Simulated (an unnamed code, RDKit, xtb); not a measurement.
# Solving BSi2H5OF, step by step, part 3 of 3

Given the formula BSi2H5OF (odd number of electrons) and nothing else, which arrangement of the atoms is the most stable in the gas at 298.15 K, and what are its properties?

xtb, the unnamed code and PySCF; isolated molecules. The steps go on from the part before.

### Step 12. c195a at CCSD(T)/def2-SVP

input.yaml

```yaml
crystal:
  periodic: [false, false, false]
  atoms:
    - symbol: B
      position_ang: [-1.255954, -0.430793, -0.195294]
    - symbol: F
      position_ang: [1.180001, 1.095613, 2.107403]
    - symbol: O
      position_ang: [-0.412442, 0.608857, 0.040406]
    - symbol: Si
      position_ang: [1.173014, 0.607973, 0.568725]
    - symbol: Si
      position_ang: [2.337409, 2.155755, -0.731459]
    - symbol: H
      position_ang: [-0.877024, -1.561127, -0.045074]
    - symbol: H
      position_ang: [-2.366422, -0.175971, -0.558954]
    - symbol: H
      position_ang: [1.677947, -0.791958, 0.554607]
    - symbol: H
      position_ang: [2.201382, 1.890374, -2.191966]
    - symbol: H
      position_ang: [3.779514, 2.275386, -0.374004]
basis:
  gaussian:
    orbitals: def2-SVP
magnetization:
  spin_polarized: true
  initial_magnetization: 1
correlation:
  method: ccsd_t
  frozen_orbitals: {Si: 5, H: 0, F: 1, B: 1, O: 1}
scf:
  omitted_lower_state_checks: [cluster_reference]
```

On the command line:

```sh
$ dft run input.yaml --threads 2 --pin off --max-ram 4350MiB --events-out events.jsonl --progress --plain --runs-dir runs
```

The program printed, shortened:

```text
Warning: RAYON_NUM_THREADS=2 ignored (pool sized by the plan → 2); use --threads N
Functional definition: HF
  name "HF"
[...]
989 factors; integrals over basis functions are off by at most 1.1e-3 eV
[...]
mean field -21211.80600726 eV, -779.5194928884 hartree, gradient 1.1e-6 eV, S^2 0.757728; 0 other end points of the search recorded, 0 dependent functions left out
13 core orbitals not correlated: weight in the atoms' cores, before any rotation towards them, 1.000 or more for the frozen orbitals, at most 0.000 for the correlated occupied ones
reference -21211.80600726 eV, -779.5194928884 hartree; 15, 14 occupied and 75, 76 virtual orbitals, 989 factors
second order -16.97073211 eV of doubles, -0.00000000 eV of singles
cycle   1  -17.68657114 eV  change   -7.2e-1 eV  update   1.1e-1
[...]
cycle  11  -18.33937711 eV  change    1.9e-6 eV  update   2.1e-5
perturbative correction -0.41020863 eV, -0.0150748892 hartree
Total energy: -21230.55559300 eV, -780.2085274554 hartree
Checks for a lower state left out: cluster_reference
```

Run time: 30 s. Hardware: 2 threads of Arm Neoverse V2, shared host; peak memory 0.86 GiB.

### Step 13. Putting it together

Energies in kcal/mol from c179c; G adds the thermal terms to the CCSD(T)/def2-SVP + MP2/def2-TZVPP - MP2/def2-SVP energy. The columns left of the relaxed level are at the tight-binding geometries.

```csv
label,SMILES,spin,GFN2-xTB,HF/STO-3G,r2SCAN-D4/def2-SVP,B3LYP/6-31G*,HF/def2-SVP,MP2/def2-SVP,CCSD(T)/def2-SVP + MP2/def2-TZVPP - MP2/def2-SVP,G,share at equilibrium,T1
c179c,F[SiH2]OB[SiH2],doublet,0.0,0.0,0.0,0.0,0.0,0.0,0.0,0.0,78.8 %,0.015
c179a,F[SiH2]OB[SiH2],doublet,0.9,3.0,0.7,1.1,0.9,1.1,0.9,0.9,16.3 %,0.015
c195b,BO[Si@H](F)[SiH2],doublet,7.8,-11.8,2.1,-0.6,-0.6,1.4,1.2,2.0,2.5 %,0.015
c195a,BO[Si@H](F)[SiH2],doublet,7.5,-11.4,2.5,-0.6,-0.7,1.6,1.3,2.1,2.4 %,0.014
```

Lowest found: c179c, `F[SiH2]OB[SiH2]`, a doublet of point group C1. Bond lengths: B1–O3 1.368 Å, F2–Si4 1.607 Å, O3–Si4 1.661 Å, B1–Si5 1.976 Å, Si4–H6 1.481 Å, Si4–H7 1.477 Å, B1–H8 1.203 Å, Si5–H9 1.485 Å, Si5–H10 1.484 Å. Some angles: B1–O3–Si4 130.1°, O3–B1–Si5 120.2°, F2–Si4–O3 108.6°, O3–B1–H8 120.2°, Si5–B1–H8 119.6°, F2–Si4–H6 108.7°, F2–Si4–H7 108.2°, O3–Si4–H6 109.8°, O3–Si4–H7 107.7°, B1–Si5–H9 124.5°.

```xyz
10

B    -0.3805   -0.1367    0.1328
F     1.4133   -2.7858   -1.6706
O     0.5660   -0.4205   -0.8136
Si    0.5289   -1.5047   -2.0712
Si   -0.0180    1.2144    1.5278
H    -0.8643   -1.9448   -2.3124
H     1.1571   -0.8582   -3.2412
H    -1.4515   -0.6831    0.0996
H     1.3051    1.8472    1.7626
H    -0.9630    1.4439    2.6494
```

### Step 14. Density, orbitals and dipole (PBE0/def2-TZVPD)

input.yaml

```yaml
crystal:
  periodic: [false, false, false]
  atoms:
    - {symbol: B, position_ang: [-0.380540, -0.136711, 0.132789]}
    - {symbol: F, position_ang: [1.413273, -2.785772, -1.670631]}
    - {symbol: O, position_ang: [0.565980, -0.420544, -0.813577]}
    - {symbol: Si, position_ang: [0.528925, -1.504682, -2.071173]}
    - {symbol: Si, position_ang: [-0.018009, 1.214436, 1.527796]}
    - {symbol: H, position_ang: [-0.864253, -1.944840, -2.312399]}
    - {symbol: H, position_ang: [1.157124, -0.858211, -3.241230]}
    - {symbol: H, position_ang: [-1.451499, -0.683079, 0.099616]}
    - {symbol: H, position_ang: [1.305085, 1.847201, 1.762591]}
    - {symbol: H, position_ang: [-0.962969, 1.443936, 2.649411]}
basis:
  gaussian: {orbitals: def2-TZVPD}
magnetization: {spin_polarized: true, initial_magnetization: 1}
output: {forces: true, orbitals: {seedname: orbitals}}
hamiltonian: {xc: pbe0}
```

On the command line:

```sh
$ dft run input.yaml --threads 2 --pin off --max-ram 4350MiB --events-out events.jsonl --progress --plain --runs-dir runs
```

The program printed, shortened:

```text
Warning: RAYON_NUM_THREADS=2 ignored (pool sized by the plan → 2); use --threads N
Functional definition: PBE0
  name "PBE0"
[...]
1393 factors; their error is unknown
[...]
mean field -21269.59196400 eV, -781.6430876297 hartree, gradient 4.8e-5 eV, S^2 0.756248; 0 other end points of the search recorded, 0 dependent functions left out
[...]
reference -21269.59201084 eV, -781.6430893510 hartree; 28, 27 occupied and 220, 221 virtual orbitals, 1393 factors
[...]
Atom 5 at    -0.864253    -1.944840    -2.312399 Å, force     0.066894    -0.043720     0.025661 eV/Å
Atom 6 at     1.157124    -0.858211    -3.241230 Å, force     0.018826    -0.049751     0.054927 eV/Å
Atom 7 at    -1.451499    -0.683079     0.099616 Å, force    -0.027643    -0.014020     0.001151 eV/Å
Atom 8 at     1.305085     1.847201     1.762591 Å, force    -0.029983    -0.010293    -0.022012 eV/Å
Atom 9 at    -0.962969     1.443936     2.649411 Å, force     0.012371    -0.008150    -0.041533 eV/Å
Dipole moment:    -0.159869     0.155537    -0.120332 e Å
```

It took 17 s on 2 threads of Arm Neoverse V2, shared host; peak memory 0.88 GiB.

### Step 15. Frequencies after a tight-binding relaxation (GFN2-xTB)

start.xyz

```xyz
10
c179c
B     -0.380540    -0.136711     0.132789
F      1.413273    -2.785772    -1.670631
O      0.565980    -0.420544    -0.813577
Si     0.528925    -1.504682    -2.071173
Si    -0.018009     1.214436     1.527796
H     -0.864253    -1.944840    -2.312399
H      1.157124    -0.858211    -3.241230
H     -1.451499    -0.683079     0.099616
H      1.305085     1.847201     1.762591
H     -0.962969     1.443936     2.649411
```

On the command line:

```sh
$ xtb start.xyz --gfn 2 --ohess tight --uhf 1
```

The program printed, shortened:

```text
[...]
         ::                     SUMMARY                     ::
         :::::::::::::::::::::::::::::::::::::::::::::::::::::
         :: total energy             -16.160382213339 Eh    ::
         :: gradient norm              0.000349906333 Eh/a0 ::
         :: HOMO-LUMO gap              2.151359054281 eV    ::
         ::.................................................::
         :: SCC energy               -16.265977820585 Eh    ::
         :: -> isotropic ES            0.070318528318 Eh    ::
         :: -> anisotropic ES          0.000663390783 Eh    ::
         :: -> anisotropic XC         -0.001710232823 Eh    ::
         :: -> dispersion             -0.006187217387 Eh    ::
         :: repulsion energy           0.105595607246 Eh    ::
         :: add. restraining           0.000000000000 Eh    ::
         :: total charge              -0.000000000000 e     ::
         :::::::::::::::::::::::::::::::::::::::::::::::::::::
[...]
          | TOTAL ENERGY              -16.160382213338 Eh   |
          | TOTAL ENTHALPY            -16.100174047075 Eh   |
          | TOTAL FREE ENERGY         -16.142571102748 Eh   |
          | GRADIENT NORM               0.000349831387 Eh/α |
[...]
```

### Step 16. The cation at the same geometry (PBE0/def2-TZVPD)

input.yaml

```yaml
crystal:
  periodic: [false, false, false]
  atoms:
    - symbol: B
      position_ang: [-0.380540, -0.136711, 0.132789]
    - symbol: F
      position_ang: [1.413273, -2.785772, -1.670631]
    - symbol: O
      position_ang: [0.565980, -0.420544, -0.813577]
    - symbol: Si
      position_ang: [0.528925, -1.504682, -2.071173]
    - symbol: Si
      position_ang: [-0.018009, 1.214436, 1.527796]
    - symbol: H
      position_ang: [-0.864253, -1.944840, -2.312399]
    - symbol: H
      position_ang: [1.157124, -0.858211, -3.241230]
    - symbol: H
      position_ang: [-1.451499, -0.683079, 0.099616]
    - symbol: H
      position_ang: [1.305085, 1.847201, 1.762591]
    - symbol: H
      position_ang: [-0.962969, 1.443936, 2.649411]
basis:
  gaussian: {orbitals: def2-TZVPD}
total_charge: 1
hamiltonian: {xc: {name: PBE0}}
```

On the command line:

```sh
$ dft run input.yaml --threads 2 --pin off --max-ram 4350MiB --events-out events.jsonl --progress --plain --runs-dir runs
```

The program printed, shortened:

```text
Warning: RAYON_NUM_THREADS=2 ignored (pool sized by the plan → 2); use --threads N
[... 2 set-up lines as earlier in the session ...]
[...]
1393 factors; their error is unknown
[...]
mean field -21261.50126699 eV, -781.3457599986 hartree, gradient 7.1e-5 eV, S^2 0.000000; 0 other end points of the search recorded, 0 dependent functions left out
reference -21261.50131329 eV, -781.3457617002 hartree; 27, 27 occupied and 221, 221 virtual orbitals, 1393 factors
Total energy: -21261.50131329 eV, -781.3457617002 hartree
```

It took 5.7 s on 2 threads of Arm Neoverse V2, shared host.

Difference from the parent: 8.09 eV. Only this spin of the product was run; a higher spin can lie lower.

### Step 17. The anion at the same geometry (PBE0/def2-TZVPD)

input.yaml

```yaml
crystal:
  periodic: [false, false, false]
  atoms:
    - {symbol: B, position_ang: [-0.380540, -0.136711, 0.132789]}
    - {symbol: F, position_ang: [1.413273, -2.785772, -1.670631]}
    - {symbol: O, position_ang: [0.565980, -0.420544, -0.813577]}
    - {symbol: Si, position_ang: [0.528925, -1.504682, -2.071173]}
    - {symbol: Si, position_ang: [-0.018009, 1.214436, 1.527796]}
    - {symbol: H, position_ang: [-0.864253, -1.944840, -2.312399]}
    - {symbol: H, position_ang: [1.157124, -0.858211, -3.241230]}
    - {symbol: H, position_ang: [-1.451499, -0.683079, 0.099616]}
    - {symbol: H, position_ang: [1.305085, 1.847201, 1.762591]}
    - {symbol: H, position_ang: [-0.962969, 1.443936, 2.649411]}
basis:
  gaussian:
    orbitals: def2-TZVPD
total_charge: -1
hamiltonian:
  xc: {name: PBE0}
scf:
  lower_state_search: off
```

On the command line:

```sh
$ dft run input.yaml --threads 2 --pin off --max-ram 4350MiB --events-out events.jsonl --progress --plain --runs-dir runs
```

The program printed, shortened:

```text
Warning: RAYON_NUM_THREADS=2 ignored (pool sized by the plan → 2); use --threads N
[... 2 set-up lines as earlier in the session ...]
[...]
1393 factors; their error is unknown
[...]
mean field -21270.82599752 eV, -781.6884375250 hartree, gradient 3.7e-6 eV, S^2 0.000000; 0 other end points of the search recorded, 0 dependent functions left out
reference -21270.82604679 eV, -781.6884393360 hartree; 28, 28 occupied and 220, 220 virtual orbitals, 1393 factors
Total energy: -21270.82604679 eV, -781.6884393360 hartree
Checks for a lower state left out: stability, starts, cluster_reference, orbital_swaps, neighbouring_geometries, increment
```

Run time: 3.9 s. Hardware: 2 threads of Arm Neoverse V2, shared host.

Parent less the species with the added electron: 1.23 eV.

### Step 18. The quartet at the same geometry (PBE0/def2-TZVPD)

input.yaml

```yaml
crystal:
  periodic: [false, false, false]
  atoms:
    - symbol: B
      position_ang: [-0.380540, -0.136711, 0.132789]
    - symbol: F
      position_ang: [1.413273, -2.785772, -1.670631]
    - symbol: O
      position_ang: [0.565980, -0.420544, -0.813577]
    - symbol: Si
      position_ang: [0.528925, -1.504682, -2.071173]
    - symbol: Si
      position_ang: [-0.018009, 1.214436, 1.527796]
    - symbol: H
      position_ang: [-0.864253, -1.944840, -2.312399]
    - symbol: H
      position_ang: [1.157124, -0.858211, -3.241230]
    - symbol: H
      position_ang: [-1.451499, -0.683079, 0.099616]
    - symbol: H
      position_ang: [1.305085, 1.847201, 1.762591]
    - symbol: H
      position_ang: [-0.962969, 1.443936, 2.649411]
basis:
  gaussian: {orbitals: def2-TZVPD}
hamiltonian: {xc: {name: PBE0}}
magnetization: {spin_polarized: true, initial_magnetization: 3}
```

On the command line:

```sh
$ dft run input.yaml --threads 2 --pin off --max-ram 4350MiB --events-out events.jsonl --progress --plain --runs-dir runs
```

The program printed, shortened:

```text
Warning: RAYON_NUM_THREADS=2 ignored (pool sized by the plan → 2); use --threads N
[... 2 set-up lines as earlier in the session ...]
[...]
1393 factors; their error is unknown
[...]
mean field -21264.47456775 eV, -781.4550267862 hartree, gradient 3.9e-5 eV, S^2 3.758401; 0 other end points of the search recorded, 0 dependent functions left out
reference -21264.47461846 eV, -781.4550286498 hartree; 29, 26 occupied and 219, 222 virtual orbitals, 1393 factors
Total energy: -21264.47461846 eV, -781.4550286498 hartree
```

Wall time 14 s (2 threads of Arm Neoverse V2, shared host); peak memory 0.88 GiB.

It lies 5.12 eV above the doublet.

### Step 19. Outcome

What follows sums up all 3 parts.

```
                                               quantity                                                                                  value
                                 lowest structure found                                                           F[SiH2]OB[SiH2], doublet, C1
                                          next finalist                                     F[SiH2]OB[SiH2], doublet, 0.9 kcal/mol higher in G
              share at equilibrium, among the finalists                                                                                 78.8 %
                                                 funnel  218 starts, 133 minima at GFN2-xTB, 17 screening runs, 1 rescued, 6 relaxed, 4 ranked
harmonic wavenumbers, lowest and highest (B3LYP/6-31G*)                                                                       59 and 2593 cm⁻¹
                    rotational constants, same geometry                                                           0.3946, 0.0355, 0.03438 cm⁻¹
                        dipole moment (PBE0/def2-TZVPD)                                                                                 1.22 D
   HOMO energy (highest over α and β) (PBE0/def2-TZVPD)                                                                               -6.04 eV
    LUMO energy (lowest over α and β) (PBE0/def2-TZVPD)                                                                               -2.88 eV
     vertical ionisation energy (to the singlet cation)                                                                                8.09 eV
                             vertical electron affinity                                                                                1.23 eV
                          vertical quartet less doublet                                                                               +5.12 eV
```

The lowest structure found is `F[SiH2]OB[SiH2]`. The next finalist is drawn with the same bonds. At 0.9 kcal/mol the two aren't resolved. r2SCAN-D4/def2-SVP and MP2/def2-SVP already put its bonding pattern lowest among the structures in one piece; GFN2-xTB favours the doublet B[SiH]O[SiH2]F (c047b, not a finalist); HF/STO-3G and B3LYP/6-31G* favour the doublet BO[Si@H](F)[SiH2]; HF/def2-SVP favours the doublet BO[Si@H](F)[SiH2]. 32 minima inside the window were never screened. Lowest found is not proven lowest: the search is finite, and each finalist counts with one conformer. Patterns outside the rules of the enumeration were met only by chance.
